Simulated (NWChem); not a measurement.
CBr$_{3}$F; SMILES FC(Br)(Br)Br

All runs: NWChem. Medium grid unless said otherwise, to which SCAN and Minnesota functionals are sensitive. All runs use the structure optimised with PBE0/def2-SVP. Hybrids' shares of exact exchange are those that their runs print; pure functionals count as 0. The functionals differ in more than this share.

```csv
row,share of exact exchange,highest occupied level (eV)
"LDA (Slater exchange, VWN5)/def2-TZVPD",0.00,-7.19
PBE/def2-TZVPD,0.00,-7.03
B3LYP/def2-TZVPD,0.20,-8.06
PBE0/def2-TZVPD,0.25,-8.33
M06-2X/def2-TZVPD,0.54,-9.56
Hartree-Fock/def2-TZVPD,1.00,withheld
```

Question: Fit a straight line of the last column on the one before it, predict the withheld value, and compare with the run.

Answer: 
1. Means of the 5 shown rows: x = 0.198, y = -8.034. Slope Σ(x − x̄)(y − ȳ)/Σ(x − x̄)² = -0.9032/0.1981 = -4.560; intercept -7.131.
2. The shown rows scatter about the line by 0.061 (root mean square); the largest residual is +0.10, at PBE/def2-TZVPD.
3. At x = 1.00 (Hartree-Fock/def2-TZVPD; beyond the shown range) the line gives -11.69.
4. The run gives -11.32, +0.37 from the line, 6.1 times the scatter.
